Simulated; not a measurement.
# SnIrO3: one candidate of a structure search

The task: take a trial cell of SnIrO3 to zero force and stress.

Method: DFT PBE, scalar-relativistic, plane waves, PAW.

### Step 1. The system as given

Symmetry: Pm-3m, No. 221, cubic system. The conventional cell has a = 3.901 Å, b = 3.901 Å, c = 3.901 Å, α = 90.00°, β = 90.00°, γ = 90.00°. Sn (site symmetry m-3m) has 6 O at 1.95 Å as nearest neighbours. Ir (site symmetry m-3m) is surrounded by 12 O at 2.76 Å. O (site symmetry 4/mmm) is surrounded by 2 Sn at 1.95 Å and 4 Ir at 2.76 Å.

As a file:

```cif
data_structure
_symmetry_space_group_name_H-M 'Pm-3m'
_symmetry_Int_Tables_number 221
_cell_length_a 3.9007
_cell_length_b 3.9007
_cell_length_c 3.9007
_cell_angle_alpha 90.000
_cell_angle_beta 90.000
_cell_angle_gamma 90.000
_cell_volume 59.35
loop_
_atom_site_label
_atom_site_type_symbol
_atom_site_symmetry_multiplicity
_atom_site_Wyckoff_symbol
_atom_site_fract_x
_atom_site_fract_y
_atom_site_fract_z
_atom_site_occupancy
Sn1 Sn 1 b 0.50000 0.50000 0.50000 1
Ir1 Ir 1 a 0.00000 0.00000 0.00000 1
O1 O 3 c 0.00000 0.50000 0.50000 1
```

Recipe of the guess: species swapped into a database cell of RbHgF3 (Pm-3m, No. 221), with Ir on the Rb sites, Sn on the Hg sites and O on the F sites. Lengths come from tabulated atomic sizes and are only a guess.

### Step 2. The guess as it stands, on a coarse mesh

The input, input.yaml:

```yaml
crystal:
  lattice:
    - [3.9007076, 0.0, 0.0]
    - [0.0, 3.9007076, 0.0]
    - [0.0, 0.0, 3.9007076]
  atoms:
    - { symbol: Sn, position: [0.5, 0.5, 0.5] }
    - { symbol: Ir, position: [0.0, 0.0, 0.0], spin: 1.0 }
    - { symbol: O, position: [0.0, 0.5, 0.5] }
    - { symbol: O, position: [0.5, 0.0, 0.5] }
    - { symbol: O, position: [0.5, 0.5, 0.0] }
basis:
  ecutwfc: 420
kpoints:
  mp_grid: { grid: [4, 4, 4] }
hamiltonian:
  xc: pbe
scf:
  occupations: { method: gaussian, width: 0.1 }
  lower_state_search: "off"
output:
  forces: true
  stress: true
  eigenvalues: true
  populations: true
magnetization:
  spin_polarized: true
```

Launch:

```sh
> dft run input.yaml --threads 1 --pin off --max-ram 2048MiB --backend cpu --events-out ev --progress --plain --runs-dir out
```

The program printed, shortened:

```text
Warning: RAYON_NUM_THREADS=1 ignored (pool sized by the plan → 1); use --threads N
[...]
Pseudopotentials: kind: paw
Pseudopotential: Sn, paw, valence charge 14, recommended cutoff 420 eV (normal), Sn.paw
Pseudopotential: Ir, paw, valence charge 17, recommended cutoff 420 eV (normal), Ir.paw
Pseudopotential: O, paw, valence charge 6, recommended cutoff 420 eV (normal), O.paw
Functional definition: PBE
[...]
Crystal: 5 atoms, lattice volume = 59.351 Å³
Basis set: ecut = 420 eV, 1189 PW (Γ), exchange–correlation on 54×54×54 points (8 copies of the dense FFT grid, shifted against one another)
Bands: 30, of which v1, the nominal top of the filled ones, is band 25 counted from 1 (24 counted from 0)
Symmetry: 48 space group operations
[...]
  atom   1  Sn     0.00000000    -0.00000000     0.00000000
  atom   2  Ir    -0.00000000     0.00000000     0.00000000
  atom   3  O      0.00000000     0.00000000     0.00000000
  atom   4  O     -0.00000000    -0.00000000    -0.00000000
  atom   5  O      0.00000000    -0.00000000    -0.00000000
[...]
--- Stress (GPa, compression-positive) ---
       21.874405       0.000000       0.000000
        0.000000      21.874405       0.000000
        0.000000       0.000000      21.874405
  P = ⅓ Tr σ = 21.8744 GPa (218.744 kbar)
--- Band table (eV; the first three rows and the last of 20) ---
[...]
--- Löwdin populations: 5 sites ---
  site symbol       q [e]    m [muB]
     0     Sn     12.3116    -0.0259
     1     Ir     16.0397     2.3604
     2      O      6.7984     0.2332
     3      O      6.7984     0.2332
     4      O      6.7984     0.2332
  spilling = 0.005176 (of n_electrons = 49.000000)
```

Wall time 2.6 s (1 thread of Intel Xeon Platinum 8488C (Sapphire Rapids), shared host); peak memory 0.39 GiB.

Site by site:

```csv
atom,moment in the atom's sphere (μB),Löwdin electrons
Sn1,0.00,12.31
Ir2,2.17,16.04
O3,0.21,6.80
O4,0.21,6.80
O5,0.21,6.80
```

The Löwdin counts miss 0.25 of the 49 electrons, which the atomic orbitals do not span, so they are no charges.

From the probe: pressure 21.9 GPa, largest force 0.00 eV/Å, gap on this mesh none (metal). A cheap, loose relaxation comes first.

(Part 1 of 3 ends here.)
